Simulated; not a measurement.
# KHfS2: further runs on a relaxed guess

Method: DFT PBE, scalar-relativistic, plane waves, PAW.

### Step 1. The starting structure

The structure is hexagonal, space group P-6m2 (No. 187). Conventional cell: a = 3.644 Å, b = 3.644 Å, c = 7.669 Å, α = 90.00°, β = 90.00°, γ = 120.00°. K (site symmetry -6m2) has 6 S at 3.10 Å as nearest neighbours. Hf (site symmetry -6m2) has 6 S at 2.61 Å as nearest neighbours. S (site symmetry 3m) has 3 Hf at 2.61 Å and 3 K at 3.10 Å as nearest neighbours.

As a file:

```cif
data_structure
_symmetry_space_group_name_H-M 'P-6m2'
_symmetry_Int_Tables_number 187
_cell_length_a 3.6442
_cell_length_b 3.6442
_cell_length_c 7.6688
_cell_angle_alpha 90.000
_cell_angle_beta 90.000
_cell_angle_gamma 120.000
_cell_volume 88.20
loop_
_atom_site_label
_atom_site_type_symbol
_atom_site_symmetry_multiplicity
_atom_site_Wyckoff_symbol
_atom_site_fract_x
_atom_site_fract_y
_atom_site_fract_z
_atom_site_occupancy
K1 K 1 d 0.33333 0.66667 0.50000 1
Hf1 Hf 1 a 0.00000 0.00000 0.00000 1
S1 S 2 i 0.66667 0.33333 0.20224 1
```

It is the end of an earlier relaxation with the same method, starting from a generated guess, and another structure or a mixture of phases may lie lower. At a tolerance of 0.05 Å it has space group P-6m2 (No. 187); it has 22.05 Å³/atom, an uncorrected energy of -1.44 eV/atom over the elements.

### Step 2. Bands, states and charges

input.yaml

```yaml
crystal:
  lattice:
    - [3.6442089768, 0.0, 0.0]
    - [-1.8221044884, 3.1559775506, 0.0]
    - [0.0, 0.0, 7.6687696494]
  atoms:
    - { symbol: K, position: [0.3333333333, 0.6666666667, 0.5] }
    - { symbol: Hf, position: [0.0, 0.0, 0.0] }
    - { symbol: S, position: [0.6666666667, 0.3333333333, 0.202243718] }
    - { symbol: S, position: [0.6666666667, 0.3333333333, 0.797756282] }
basis:
  ecutwfc: 420
kpoints:
  mp_grid: { grid: [15, 15, 6] }
  band_path:
    path:
      - [[0.0, 0.0, 0.0], [0.5, 0.0, 0.0], [0.33333333, 0.33333333, 0.0], [0.0, 0.0, 0.0], [0.0, 0.0, 0.5], [0.5, 0.0, 0.5], [0.33333333, 0.33333333, 0.5], [0.0, 0.0, 0.5]]
      - [[0.5, 0.0, 0.5], [0.5, 0.0, 0.0]]
      - [[0.33333333, 0.33333333, 0.5], [0.33333333, 0.33333333, 0.0]]
    npoints: 14
hamiltonian:
  xc: pbe
scf:
  occupations: { method: gaussian, width: 0.1 }
  n_extra_bands: 10
output:
  forces: true
  stress: true
  eigenvalues: true
  populations: true
  dos: { projected: true, de: 0.02, nscf_kmesh: { grid: [18, 18, 8] } }
  bader: true
  write_density: true
  write_potential: true
  elf: true
  volumetric_format: npy
```

The run is started by

```
dft run input.yaml --threads 1 --pin off --max-ram 2048MiB --backend cpu --events-out ev --progress --plain --runs-dir out
```

**Question.** How long does this run take on 1 thread of Arm Neoverse V2, shared host, and how much memory does it need?

About 1.8 min, with a peak of 0.61 GiB.
